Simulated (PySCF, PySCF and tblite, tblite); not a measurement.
# C7H6N2S: a path driven as rotation about a bond, and NMR exchange

How fast is rotation about a bond in C7H6N2S (`N#Cc1cccc(N)c1S`), and when do the exchanging lines merge?

Computed with tblite 0.8.0 (tight binding) and PySCF 2.14.0 (DFT, with response routines of our own); each step states its level. Atoms count from 0 throughout.

## 1. The starting structure

16 atoms, charge 0, multiplicity 1; geometry from: force field or distance geometry start.

Bonds of the start (Å): C1–C2 1.42, C2–C3 1.40, C2–C8 1.41, C3–C4 1.39, C3–H10 1.09, C4–C5 1.39, C4–H11 1.09, C5–C6 1.40, C5–H12 1.08, C6–C8 1.42, C6–N7 1.41, C8–S9 1.81, N0–C1 1.17, N7–H13 1.01, N7–H14 1.02, S9–H15 1.34.

## 2. GFN2-xTB relaxation, start minimum

What the job is given:

```
{"job": {"xc": "GFN2-xTB", "basis": "xTB", "kind": "relax"}, "charge": 0, "multiplicity": 1}
N      3.584200     1.266600     0.438400
C      2.546200     0.759700     0.247400
C      1.295700     0.123600     0.008900
C      1.282200    -1.060200    -0.738200
C      0.086000    -1.733500    -0.980200
C     -1.119200    -1.201700    -0.524400
C     -1.142800     0.018300     0.169800
N     -2.360200     0.439700     0.735500
C      0.079200     0.669300     0.473600
S      0.011000     2.194700     1.443100
H      2.213900    -1.497300    -1.093900
H      0.086100    -2.674100    -1.534400
H     -2.041800    -1.748600    -0.687400
H     -2.347400     1.412000     1.014400
H     -3.190900     0.199200     0.190400
H      1.010300     2.841200     0.825600
```

The run is started by

```sh
$ OMP_NUM_THREADS=1 python ens_run.py task.json out
```

The driver reads the study from task.json and runs its stages one after another.

Log:

```text
step      E/eV     max force
  0    -736.92063    2.840
  1    -736.80660    8.355
  2    -737.00414    0.567
  3    -737.02453    0.478
  4    -737.05167    0.252
  5    -737.05539    0.183
  6    -737.06230    0.163
  7    -737.06561    0.149
  8    -737.06856    0.134
  9    -737.07045    0.135
 10    -737.07302    0.141
 11    -737.07690    0.170
 12    -737.08216    0.167
 13    -737.08686    0.171
 14    -737.09069    0.127
 15    -737.09395    0.147
 16    -737.09756    0.169
 17    -737.10109    0.138
 18    -737.10347    0.090
 19    -737.10500    0.082
 20    -737.10631    0.097
 21    -737.10776    0.120
 22    -737.10906    0.101
 23    -737.11032    0.095
 24    -737.11162    0.086
 25    -737.11335    0.089
 26    -737.11440    0.069
 27    -737.11536    0.066
 28    -737.11609    0.072
 29    -737.11689    0.065
 30    -737.11746    0.049
 31    -737.11779    0.042
 32    -737.11803    0.040
 33    -737.11836    0.053
 34    -737.11880    0.058
 35    -737.11926    0.079
 36    -737.11969    0.085
 37    -737.12010    0.071
 38    -737.12056    0.048
 39    -737.12086    0.042
 40    -737.12112    0.045
 41    -737.12132    0.045
 42    -737.12156    0.037
 43    -737.12178    0.038
 44    -737.12194    0.026
 45    -737.12207    0.028
 46    -737.12221    0.029
 47    -737.12237    0.035
 48    -737.12254    0.034
 49    -737.12268    0.027
 50    -737.12281    0.026
 51    -737.12294    0.029
 52    -737.12306    0.029
 53    -737.12317    0.029
 54    -737.12326    0.024
 55    -737.12333    0.021
 56    -737.12339    0.017
 57    -737.12344    0.017
 58    -737.12348    0.016
 59    -737.12352    0.017
 60    -737.12357    0.016
 61    -737.12360    0.013
 62    -737.12362    0.010
 63    -737.12364    0.009
 64    -737.12365    0.025
 65    -737.12365    0.046
 66    -737.12366    0.005
 67    -737.12367    0.006
 68    -737.12367    0.009
 69    -737.12368    0.007
 70    -737.12368    0.005
 71    -737.12368    0.005
 72    -737.12369    0.004
 73    -737.12369    0.004
 74    -737.12369    0.004
 75    -737.12369    0.004
 76    -737.12370    0.004
 77    -737.12370    0.004
 78    -737.12370    0.004
 79    -737.12370    0.002
```

Relaxing gained 0.203 eV and moved the atoms by 0.17 Å on average (rms).

## 3. Relaxed scan, rotation

What the job is given:

```
{"job": {"xc": "GFN2-xTB", "basis": "xTB", "coordinate": [["t", [5, 6, 7, 13], 0.25], ["t", [5, 6, 7, 14], 0.25], ["t", [8, 6, 7, 13], 0.25], ["t", [8, 6, 7, 14], 0.25]], "kind": "drive"}, "charge": 0, "multiplicity": 1}
N      3.466339     1.380553     0.351421
C      2.475783     0.827393     0.174045
C      1.255365     0.154507    -0.043047
C      1.275854    -1.066894    -0.722645
C      0.091670    -1.737608    -0.948369
C     -1.106862    -1.205186    -0.508105
C     -1.154782     0.010942     0.174560
N     -2.339260     0.492468     0.664263
C      0.048753     0.697642     0.406661
S     -0.022692     2.247058     1.266799
H      2.219956    -1.464119    -1.061170
H      0.098215    -2.680259    -1.473401
H     -2.032790    -1.731751    -0.687064
H     -2.375518     1.463797     0.926044
H     -3.186339     0.109184     0.281162
H      1.278711     2.511218     1.187436
```

Log:

```text
point  coordinate     E/eV
  0     14.800     -737.09754
  1     29.500     -737.02667
  2     44.300     -736.92756
  3     59.500     -736.82650
  4     74.800     -736.75173
  5     90.300     -736.72405
  6    105.700     -736.75342
  7    121.000     -736.82906
  8    136.100     -736.93116
  9    151.000     -737.02948
 10    165.700     -737.09925
 11    180.200     -737.12224
```

The highest point is number 5, 8.6 kcal/mol above the first.

## 4. Nudged elastic band, leg 1

Changed since step 3:

```diff
@@ -1,2 +1,2 @@
-{"job": {"xc": "GFN2-xTB", "basis": "xTB", "coordinate": [["t", [5, 6, 7, 13], 0.25], ["t", [5, 6, 7, 14], 0.25], ["t", [8, 6, 7, 13], 0.25], ["t", [8, 6, 7, 14], 0.25]], "kind": "drive"}, "charge": 0, "multiplicity": 1}
+{"job": {"xc": "GFN2-xTB", "basis": "xTB", "kind": "neb"}, "charge": 0, "multiplicity": 1}
 N      3.466339     1.380553     0.351421
```

Log:

```text
image   E - E0 / eV
  0       0.0000
  1       0.1080
  2       0.3005
  3       0.3993
  4       0.2736
  5       0.0796
  6       0.0000
```

The highest point is number 3, 9.2 kcal/mol above the first.

## 5. Saddle search, leg 1

What the job is given:

```
{"job": {"xc": "GFN2-xTB", "basis": "xTB", "kind": "saddle"}, "charge": 0, "multiplicity": 1}
N      3.535929     1.303018     0.399387
C      2.529522     0.780264     0.220885
C      1.292580     0.143258    -0.011339
C      1.267441    -1.054644    -0.731202
C      0.066933    -1.675266    -1.003122
C     -1.123082    -1.108445    -0.566634
C     -1.118584     0.071610     0.159929
N     -2.287333     0.732020     0.629100
C      0.094118     0.705614     0.445678
S     -0.022777     2.201617     1.351233
H      2.199437    -1.479465    -1.072833
H      0.050546    -2.599690    -1.558713
H     -2.066040    -1.584834    -0.796783
H     -2.922986     0.936278    -0.134773
H     -2.786063     0.174507     1.314351
H      1.290359     2.454158     1.354837
```

Log:

```text
step      E/eV     max force
  0    -736.72440   0.0377
  1    -736.72489   0.0673
  2    -736.72499   0.0050
  3    -736.72498   0.0024
lowest wavenumbers (cm-1): -357.2 85.2 130.7 168.7 183.1 232.6
```

Point group Cs; 1 imaginary mode, 357i cm⁻¹, carried by H14, H13. Steps downhill from it reached both ends.

## 6. Saddle search, other pyramid

What the job is given:

```
{"job": {"xc": "GFN2-xTB", "basis": "xTB", "kind": "saddle"}, "charge": 0, "multiplicity": 1}
N      3.539730     1.280519     0.439127
C      2.530447     0.775118     0.230289
C      1.290541     0.153457    -0.027012
C      1.266404    -1.047207    -0.741615
C      0.066670    -1.673383    -1.004876
C     -1.122704    -1.111543    -0.559827
C     -1.120968     0.078789     0.150279
N     -2.289758     0.722925     0.642218
C      0.091038     0.720720     0.421815
S     -0.018999     2.218772     1.325885
H      2.199381    -1.471563    -1.080931
H      0.050951    -2.600403    -1.556889
H     -2.063550    -1.602904    -0.766280
H     -2.268051     0.811104     1.652630
H     -2.395872     1.651797     0.248464
H      1.297452     2.454706     1.345905
```

Log:

```text
step      E/eV     max force
  0    -736.72965   0.8240
  1    -736.79215   0.0836
  2    -736.79295   0.0210
  3    -736.79298   0.0062
  4    -736.79298   0.0000
lowest wavenumbers (cm-1): -304.7 85.4 131.9 168.5 212.2 234.0
```

Point group Cs; 1 imaginary mode, 305i cm⁻¹, carried by H14, H13. Steps downhill from it reached both ends.

## 7. Shieldings, start: B3LYP/pcSseg-1

What the job is given:

```
{"job": {"kind": "nmr", "xc": "B3LYP", "basis": "pcSseg-1", "pop": false}, "charge": 0, "multiplicity": 1}
N      3.466339     1.380553     0.351421
C      2.475783     0.827393     0.174045
C      1.255365     0.154507    -0.043047
C      1.275854    -1.066894    -0.722645
C      0.091670    -1.737608    -0.948369
C     -1.106862    -1.205186    -0.508105
C     -1.154782     0.010942     0.174560
N     -2.339260     0.492468     0.664263
C      0.048753     0.697642     0.406661
S     -0.022692     2.247058     1.266799
H      2.219956    -1.464119    -1.061170
H      0.098215    -2.680259    -1.473401
H     -2.032790    -1.731751    -0.687064
H     -2.375518     1.463797     0.926044
H     -3.186339     0.109184     0.281162
H      1.278711     2.511218     1.187436
```

Log:

```text
coarse grid: 15072 points
cycle   1  E = -777.8507783029  dE =  1.853e+00  |g| = 5.541e-01  |ddm| = 4.414e+00
cycle   2  E = -777.6760065653  dE =  1.748e-01  |g| = 1.050e+00  |ddm| = 1.692e+00
cycle   3  E = -777.9143349573  dE = -2.383e-01  |g| = 2.284e-01  |ddm| = 1.166e+00
cycle   4  E = -777.9260177296  dE = -1.168e-02  |g| = 5.840e-02  |ddm| = 2.632e-01
cycle   5  E = -777.9266584188  dE = -6.407e-04  |g| = 2.797e-02  |ddm| = 8.922e-02
cycle   6  E = -777.9268598359  dE = -2.014e-04  |g| = 8.854e-03  |ddm| = 3.896e-02
cycle   7  E = -777.9268800744  dE = -2.024e-05  |g| = 1.716e-03  |ddm| = 1.210e-02
cycle   8  E = -777.9268806614  dE = -5.870e-07  |g| = 4.484e-04  |ddm| = 1.648e-03
final grid: 144424 points
cycle   9  E = -778.0017517251  dE = -3.328e-05  |g| = 5.726e-03  |ddm| = 4.754e-02
cycle  10  E = -778.0017480347  dE =  3.690e-06  |g| = 6.965e-03  |ddm| = 1.374e-02
cycle  11  E = -778.0017593933  dE = -1.136e-05  |g| = 8.549e-04  |ddm| = 7.936e-03
cycle  12  E = -778.0017595445  dE = -1.512e-07  |g| = 4.119e-04  |ddm| = 1.300e-03
cycle  13  E = -778.0017595767  dE = -3.213e-08  |g| = 1.337e-04  |ddm| = 3.996e-04
cycle  14  E = -778.0017595799  dE = -3.242e-09  |g| = 6.029e-05  |ddm| = 1.881e-04
cycle  15  E = -778.0017595808  dE = -9.190e-10  |g| = 1.249e-05  |ddm| = 7.471e-05
converged SCF energy = -778.0017595808

GIAO shielding tensors (ppm)
atom      isotropic    diamagn.    paramagn.     s11        s22        s33       span
  0 N      -58.849     343.705    -402.554   -216.262   -175.566    215.280    431.542
  1 C       58.513     261.195    -202.682    -64.315    -49.509    289.364    353.679
  2 C       67.265     254.992    -187.727    -28.925     83.543    147.176    176.101
  3 C       52.200     248.775    -196.575    -52.080     43.810    164.870    216.950
  4 C       50.889     253.488    -202.599    -56.849     37.525    171.990    228.839
  5 C       61.752     253.931    -192.179    -24.804     53.639    156.420    181.225
  6 C       33.077     250.249    -217.172    -53.519      5.043    147.706    201.226
  7 N      184.939     315.565    -130.626    151.186    171.680    231.950     80.764
  8 C       51.954     259.133    -207.179    -18.209     28.133    145.938    164.147
  9 S      521.223    1056.647    -535.424    311.654    488.794    763.222    451.568
 10 H       24.726      30.387      -5.661     21.199     24.586     28.392      7.193
 11 H       24.762      29.671      -4.908     21.564     25.818     26.906      5.342
 12 H       25.166      31.422      -6.257     21.267     25.316     28.914      7.647
 13 H       28.163      32.404      -4.241     19.254     30.941     34.295     15.041
 14 H       28.034      30.376      -2.342     20.909     26.493     36.700     15.791
 15 H       26.607      30.984      -4.377     18.210     27.074     34.537     16.327
```

Run time: 31 s. Hardware: 1 thread of Arm Neoverse V2, shared host; peak memory 0.94 GiB.

Key values: HOMO -6.11 eV, LUMO -1.64 eV; dipole 4.97 D.

(Part 1 of 2 ends here.)
